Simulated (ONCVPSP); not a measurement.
**Si: generating and testing an ONCV potential**

Aim: build the potential from the settings below, then test how well it stands in for the atom: other configurations, scattering, ghost states and the plane-wave cutoff that it needs.

The numbers are computed with ONCVPSP 4.0.1.1 (patched build) (PBE, scalar-relativistic, spin-unpolarised reference atom).

### Step 1. The design

The settings as typed:

```
element                 : silicon (Si, Z = 14)
type                    : optimised norm-conserving Vanderbilt (ONCV)
frozen core             : [Ne]
valence charge          : 4
reference configuration : 3s2 3p2
partial waves           : 3s: rc 1.40 bohr, ncon 5, nbas 8, qcut 4.9 1/bohr, 2 projectors, debl 2.4 Ha; 3p: rc 1.50 bohr, ncon 3, nbas 7, qcut 5 1/bohr, 3 projectors, debl 2.8 Ha; d scattering state at 0.05 Ha: rc 1.45 bohr, ncon 4, nbas 7, qcut 7.5 1/bohr, 2 projectors, debl 3.8 Ha
local potential         : polynomial inside 1.25 bohr (lpopt 3, dvloc0 0 Ha)
core correction         : Teter function, fcfact 4.25, rcfact 1.25
```

The outer shells as boxes (Hund's rule for the drawing; the calculation is spin-unpolarised):

```
[Ne] core
3s [↑↓]
3p [↑ ][↑ ][  ]
```

An earlier all-electron run gives the scale for the radii.

All-electron outer shells of the reference configuration (PBE, scalar-relativistic, ld1.x):

| shell | level (eV) | outermost node (bohr) | outermost maximum (bohr) |
| --- | --- | --- | --- |
| 2s | -139.50 | 0.15 | 0.45 |
| 2p | -95.56 | – | 0.39 |
| 3s | -10.81 | 0.72 | 1.80 |
| 3p | -4.08 | 0.72 | 2.17 |

### Step 2. Generation

Contents of Si.dat:

```
# ATOM AND REFERENCE CONFIGURATION
# atsym  z   nc   nv     iexc    psfile
  Si 14.00    3    2        4      upf
#
#   n    l    f
    1    0    2.00
    2    0    2.00
    2    1    6.00
    3    0    2.00
    3    1    2.00
#
# PSEUDOPOTENTIAL AND OPTIMIZATION
# lmax
    2
#
#   l,   rc,      ep,       ncon, nbas, qcut
    0    1.40    0.00    5    8    4.90
    1    1.50    0.00    3    7    5.00
    2    1.45    0.05    4    7    7.50
#
# LOCAL POTENTIAL
# lloc, lpopt,  rc(5),   dvloc0
    4    3    1.25    0.00
#
# VANDERBILT-KLEINMAN-BYLANDER PROJECTORs
# l, nproj, debl
    0    2    2.40
    1    3    2.80
    2    2    3.80
#
# MODEL CORE CHARGE
# icmod, fcfact, rcfact
    3    4.25    1.25
#
# LOG DERIVATIVE ANALYSIS
# epsh1, epsh2, depsh
   -2.00    5.00    0.02
#
# OUTPUT GRID
# rlmax, drl
    6.00    0.01
#
# TEST CONFIGURATIONS
# ncnf
    4
# nvcnf
#   n    l    f
    2
    3    0    2.00
    3    1    1.00
#
    2
    3    0    2.00
    3    1    0.00
#
    2
    3    0    1.00
    3    1    0.00
#
    2
    3    0    0.00
    3    1    4.00
#
```

Run with:

```console
$ oncvpsp.x < Si.dat > Si.out
```

Output in Si.out (without the consistency checks and plot data):

```text
ONCVPSP  (Optimized Norm-Conservinng Vanderbilt PSeudopotential)
scalar-relativistic version 4.0.1.1, modified

#   n    l    f        energy (Ha)
    1    0    2.00    -6.5631993E+01
    2    0    2.00    -5.1265474E+00
    2    1    6.00    -3.5117357E+00
    3    0    2.00    -3.9736459E-01
    3    1    2.00    -1.4998149E-01

Reference configufation results
  iterations    26
  all-electron total energy (Ha)   -2.89836820D+02

Begin loop to  construct optimized pseudo wave functions
and semi-local pseudopoentials for all angular momenta

   Wellstate for l =  0  n =  5
     eigenvalue =   2.0026
     asymptotic potential =   2.5026
     half-point radius =  3.8058

Calculating optimized projector #   1

 for l=   0

    Fraction of norm inside rc  0.168717
    Optimizing pswf for qcut=   4.91 a_B^-1,  ecut=  12.04 Ha
    Residual kinetic energy error=  7.52D-03 Ha

    Energy error per electron        Cutoff
         Ha          eV             Ha
         0.01000     0.27211        6.10
         0.00100     0.02721       66.66
         0.00010     0.00272       83.31
         0.00001     0.00027       93.80

Calculating optimized projector #   2

 for l=   0

    Fraction of norm inside rc  0.091898
    Optimizing pswf for qcut=   4.91 a_B^-1,  ecut=  12.04 Ha
    Residual kinetic energy error=  4.68D-03 Ha

    Energy error per electron        Cutoff
         Ha          eV             Ha
         0.01000     0.27211        9.89
         0.00100     0.02721       26.25
         0.00010     0.00272      103.70
         0.00001     0.00027      119.76

   Wellstate for l =  1  n =  5
     eigenvalue =   2.6500
     asymptotic potential =   3.1500
     half-point radius =  3.4994

   Wellstate for l =  1  n =  6
     eigenvalue =   5.4500
     asymptotic potential =   5.9500
     half-point radius =  3.2141

Calculating optimized projector #   1

 for l=   1

    Fraction of norm inside rc  0.111118
    Optimizing pswf for qcut=   5.01 a_B^-1,  ecut=  12.57 Ha
    Residual kinetic energy error=  1.10D-04 Ha

    Energy error per electron        Cutoff
         Ha          eV             Ha
         0.01000     0.27211        2.06
         0.00100     0.02721        3.12
         0.00010     0.00272       14.24
         0.00001     0.00027       79.36

Calculating optimized projector #   2

 for l=   1

    Fraction of norm inside rc  0.118286
    Optimizing pswf for qcut=   5.01 a_B^-1,  ecut=  12.57 Ha
    Residual kinetic energy error=  1.13D-02 Ha

    Energy error per electron        Cutoff
         Ha          eV             Ha
         0.01000     0.27211       15.08
         0.00100     0.02721       92.39
         0.00010     0.00272      158.56

Calculating optimized projector #   3

 for l=   1

    Fraction of norm inside rc  0.077208
    Optimizing pswf for qcut=   5.01 a_B^-1,  ecut=  12.57 Ha
    Residual kinetic energy error=  6.89D-02 Ha

    Energy error per electron        Cutoff
         Ha          eV             Ha
         0.01000     0.27211       49.66
         0.00100     0.02721      133.37

   Wellstate for l =  2  n =  3
     eigenvalue =   0.0500
     asymptotic potential =   0.5500
     half-point radius = 24.7647

   Wellstate for l =  2  n =  5
     eigenvalue =   3.8500
     asymptotic potential =   4.3500
     half-point radius =  2.9853

Calculating optimized projector #   1

 for l=   2

    Fraction of norm inside rc  0.003779
    Optimizing pswf for qcut=   7.51 a_B^-1,  ecut=  28.17 Ha
    Residual kinetic energy error=  1.41D-06 Ha

    Energy error per electron        Cutoff
         Ha          eV             Ha
         0.01000     0.27211        1.34
         0.00100     0.02721        6.48
         0.00010     0.00272       15.38
         0.00001     0.00027       22.70

Calculating optimized projector #   2

 for l=   2

    Fraction of norm inside rc  0.141157
    Optimizing pswf for qcut=   7.51 a_B^-1,  ecut=  28.17 Ha
    Residual kinetic energy error=  2.98D-03 Ha

    Energy error per electron        Cutoff
         Ha          eV             Ha
         0.01000     0.27211       23.96
         0.00100     0.02721       32.84
         0.00010     0.00272       90.67
         0.00001     0.00027      108.55

Construct Vanderbilt / Kleinmman-Bylander projectors

B matrix Hermiticity error, ll=   0
   1   2   -9.2707E-05

  Orthonormal projector coefficients -1.4913E+01  4.5035E+00

B matrix Hermiticity error, ll=   1
   1   2   -8.9574E-05
   1   3    1.5591E-04
   2   3    1.2338E-04

  Orthonormal projector coefficients -2.4648E+01  8.5312E+00  1.6505E+00

B matrix Hermiticity error, ll=   2
   1   2   -1.5740E-05

  Orthonormal projector coefficients -3.9376E+00 -8.5078E-01

Model core correction analysis
  based on d2Exc/dn_idn_j

d2excae - all-electron derivatives

   -3.640456D-02   -2.812840D-02
   -2.812867D-02   -2.725833D-02

d2excps - pseudofunction derivatives with no core correction

   -3.919068D-02   -2.934734D-02
   -2.934970D-02   -2.784472D-02

rms 2nd derivative error    1.664558E-03

rmatch, rhocmatch    1.2054    0.6376

Teter function model core charge with specified parameters

d2excps - pseudofunction derivatives with core correction

   -3.674067D-02   -2.834147D-02
   -2.834420D-02   -2.737116D-02

rms 2nd derivative error    2.332139E-04

Pseudoatom total energy   -3.759583

Diagnostic tests using Vanderbilt-Kleinman-Bylander pseudopotentials
  1 or more projectors used as specified by nproj input data

   l    rcore       rmatch      e in        delta e   norm test  slope test

   0   1.4082179   1.4509745  -0.3973646   0.0000007   1.0000371   1.0000297
run_diag: lschvkbbe ERROR   2   1   0  60  2.00263542E+00  1.75237187E+00
   0   1.4082179   1.4509745   2.0026354  -0.2502635   0.0801067   0.1016209

   1   1.5039994   1.5496640  -0.1499815  -0.0000288   0.9998754   1.0001892
   1   1.5039994   1.5496640   2.6500185   0.0007138   1.0002680   1.0002680
   1   1.5039994   1.5496640   5.4500185  -0.0019070   1.0008993   1.0008993

   2   1.4509745   1.4950292   0.0500000   0.0000108   1.0000332   1.0000332
   2   1.4509745   1.4950292   3.8500000  -0.0000067   1.0002345   1.0002345

 Testing for bound ghosts
   n   l    E NL Schr. Eq   E Basis Diag.   E Cutoff

       0                       -4.688083    130.86  WARNING - GHOST(-)
   1   0       -0.397364       -0.364340    130.86

       1                       -1.105165    132.49  WARNING - GHOST(-)
   2   1       -0.150010       -0.089884    132.49

 Testing for highly-localized positive-energy ghosts
       l    <radius>/rc     E Basis Diag.   E Cutoff

Test configuration 0

   n   l     f        eae           eps        diff
   1   0  2.0000  -65.63199305
   2   0  2.0000   -5.12654738
   2   1  6.0000   -3.51173570
   3   0  2.0000   -0.39736459   -0.39736393    6.55D-07
   3   1  2.0000   -0.14998149   -0.15001027   -2.88D-05

    Total energies and differences
      AE_ref= -2.89836820D+02  AE_tst= -2.89836820D+02  dif=  0.00D+00
      PS_ref= -3.75958321D+00  PS_tst= -3.75958321D+00  dif=  7.99D-15
      PSP excitation error= -7.99D-15

Test configuration 1

   n   l     f        eae           eps        diff
   1   0  2.0000  -65.98789348
   2   0  2.0000   -5.47570426
   2   1  6.0000   -3.86146401
   3   0  2.0000   -0.69950321   -0.69952279   -1.96D-05
   3   1  1.0000   -0.42834919   -0.42837115   -2.20D-05

    Total energies and differences
      AE_ref= -2.89836820D+02  AE_tst= -2.89552380D+02  dif=  2.84D-01
      PS_ref= -3.75958321D+00  PS_tst= -3.47509185D+00  dif=  2.84D-01
      PSP excitation error= -5.11D-05

Test configuration 2

   n   l     f        eae           eps        diff
   1   0  2.0000  -66.43699071
   2   0  2.0000   -5.90942986
   2   1  6.0000   -4.29635628
   3   0  2.0000   -1.04868596   -1.04838367    3.02D-04

    Total energies and differences
      AE_ref= -2.89836820D+02  AE_tst= -2.88964655D+02  dif=  8.72D-01
      PS_ref= -3.75958321D+00  PS_tst= -2.88745447D+00  dif=  8.72D-01
      PSP excitation error=  3.69D-05

Test configuration 3

   n   l     f        eae           eps        diff
   1   0  2.0000  -67.01663042
   2   0  2.0000   -6.46352154
   2   1  6.0000   -4.85157200
   3   0  1.0000   -1.45115744   -1.44606081    5.10D-03

    Total energies and differences
      AE_ref= -2.89836820D+02  AE_tst= -2.87716225D+02  dif=  2.12D+00
      PS_ref= -3.75958321D+00  PS_tst= -1.64071497D+00  dif=  2.12D+00
      PSP excitation error=  1.73D-03

Test configuration 4

   n   l     f        eae           eps        diff
   1   0  2.0000  -65.75312061
   2   0  2.0000   -5.24419510
   2   1  6.0000   -3.62854235
   3   1  4.0000   -0.19105068   -0.19106750   -1.68D-05

    Total energies and differences
      AE_ref= -2.89836820D+02  AE_tst= -2.89330472D+02  dif=  5.06D-01
      PS_ref= -3.75958321D+00  PS_tst= -3.25315006D+00  dif=  5.06D-01
      PSP excitation error= -8.48D-05
```

Run time: 5.2 s. Hardware: 1 thread of Intel Xeon Platinum 8259CL at 2.50GHz, shared host.

Partial waves on a coarse radial grid (AE all-electron, PS pseudo):

```tsv
r (bohr)	3s AE	3s PS
0.075	0.1648	0.0282
0.150	-0.0030	0.0529
0.225	-0.1856	0.0739
0.300	-0.2997	0.0941
0.375	-0.3382	0.1183
0.450	-0.3164	0.1489
0.525	-0.2528	0.1845
0.600	-0.1642	0.2205
0.675	-0.0625	0.2528
0.750	0.0432	0.2809
0.825	0.1469	0.3084
0.900	0.2448	0.3412
0.975	0.3344	0.3832
1.050	0.4145	0.4344
1.125	0.4847	0.4907
1.200	0.5450	0.5461
1.275	0.5959	0.5960
1.350	0.6380	0.6380
1.425	0.6720	0.6720
1.500	0.6981	0.6981
1.575	0.7172	0.7171
1.650	0.7297	0.7297
1.725	0.7366	0.7365
1.800	0.7382	0.7382
1.875	0.7354	0.7354
1.950	0.7287	0.7287
```

Densities times 4π (e/bohr³); a dash where the program caps the true core:

```tsv
r (bohr)	pseudo valence	true core	model core
0.075	0.2839	–	2.689
0.225	0.229	–	2.525
0.375	0.2365	–	2.225
0.525	0.3175	–	1.838
0.675	0.3882	–	1.418
0.825	0.4253	–	1.019
0.975	0.491	2.781	0.6785
1.125	0.5905	1.066	0.4155
1.275	0.6638	0.41	0.2317
1.425	0.6817	0.159	0.1158
1.575	0.6535	0.06242	0.05084
1.725	0.5931	0.02462	0.01879
1.875	0.5178	0.009795	0.005455
```

### Step 3. Transferability, from the output's test configurations

Energies count from the reference configuration 3s2 3p2; the error is all-electron less pseudo.

```csv
valence configuration,charge,ΔE all-electron (eV),error AE − PS (meV)
3s2 3p1,+1,7.740,-1.4
3s2 3p0,+2,23.733,+1.0
3s1 3p0,+3,57.704,+47
3s0 3p4,0,13.778,-2.3
```

### Step 4. Does it scatter like the atom?

Taken from the files of the generation run. The phase is arctan(r·R′/R) of the radial function R, unwrapped, with energies in Ha. A pole is an energy at which the radial function vanishes at the test radius. The pseudo phase is shifted by a multiple of π to meet the all-electron one at the reference energy. Levels narrower than the energy grid can be missing from the poles. The last column is the largest difference on the grid between −0.5 and +0.5 Ha.

| channel | radius (bohr) | reference (Ha) | poles AE | poles PS | window around the reference with phases within 0.05 rad (Ha) | largest difference near zero (rad) |
| --- | --- | --- | --- | --- | --- | --- |
| s | 1.43 | -0.40 | 4.45 | 4.46 | the whole range | 0.000 |
| p | 1.52 | -0.15 | 3.79 | -1.13, 3.79 | above -1.0 | 0.001 |
| d | 1.47 | 0.05 | 3.61 | 3.61 | the whole range | 0.000 |

Phases (rad) along the scan:

```tsv
E (Ha)	p AE	p PS	d AE	d PS
-1.98	1.094	4.186	1.119	1.119
-1.62	1.008	4.094	1.067	1.067
-1.26	0.889	3.893	0.997	0.997
-0.90	0.713	0.745	0.900	0.900
-0.54	0.440	0.443	0.757	0.757
-0.18	0.039	0.038	0.537	0.537
0.18	-0.417	-0.416	0.200	0.200
0.54	-0.782	-0.781	-0.242	-0.242
0.90	-1.023	-1.022	-0.660	-0.660
1.26	-1.178	-1.178	-0.957	-0.956
1.62	-1.284	-1.284	-1.149	-1.149
1.98	-1.361	-1.361	-1.279	-1.279
2.34	-1.419	-1.419	-1.371	-1.371
2.70	-1.466	-1.466	-1.441	-1.441
3.06	-1.505	-1.505	-1.498	-1.498
3.42	-1.539	-1.539	-1.547	-1.547
3.78	-1.570	-1.570	-1.592	-1.592
4.14	-1.599	-1.599	-1.635	-1.635
4.50	-1.629	-1.629	-1.680	-1.680
4.86	-1.659	-1.659	-1.730	-1.730
```

### Step 5. Plane-wave cutoff and ghosts

Read off the output, the cutoffs (Ha) at which the residual kinetic energy of the hardest occupied pseudo-wave falls to 1 and 0.1 mHa per electron: 67 Ha and 83 Ha.

The program's own ghost test: GHOST(-) flagged for s at -127.6 eV, p at -30.1 eV; no localised positive-energy state flagged.

Cutoff (Ha) at which the first wave of each channel reaches a given error (Ha per electron):

```tsv
error	s	p	d
1.0e-02	6.1	2.1	1.3
3.2e-03	33.7	2.6	3.1
1.0e-03	66.7	3.1	6.5
3.2e-04	76.4	4.3	10.9
1.0e-04	83.3	14.2	15.4
3.2e-05	88.7	64.9	19.3
1.0e-05	93.8	79.4	22.7
```

### Step 6. Results

```
                                                quantity                            value
  cutoffs for 1 and 0.1 mHa per electron, occupied waves                  67 Ha and 83 Ha
                                            bound ghosts  s at -127.57 eV, p at -30.07 eV
                                          GHOST(+) flags               none at low energy
                            largest test error (AE − PS)             +47 meV, for 3s1 3p0
largest phase difference near zero energy, channels read                        0.001 rad
 rms error of d²Exc/dn², without and with the model core                1.66 and 0.23 mHa
```

In words: A bound ghost (s, p) makes it unfit for use: electrons can fall into a state that the atom doesn't have. The worst unpolarised test, 3s1 3p0, is off by 47 meV on 57.7 eV; by total energies transferability rates as fair. That test lies far up in energy; among those under 40 eV, nearer to bonding, the largest error is 2.3 meV. It counts as very hard, with 67 Ha needed at the looser tolerance. At the looser tolerance the 3s wave is the slowest; 3p needs 3 Ha. Near zero energy the phases of the channels with partial waves agree within 0.001 rad. The pseudo curves have a pole with no partner nearby in the atom's: p at -1.13 Ha. All of this concerns the isolated atom, not yet a solid.
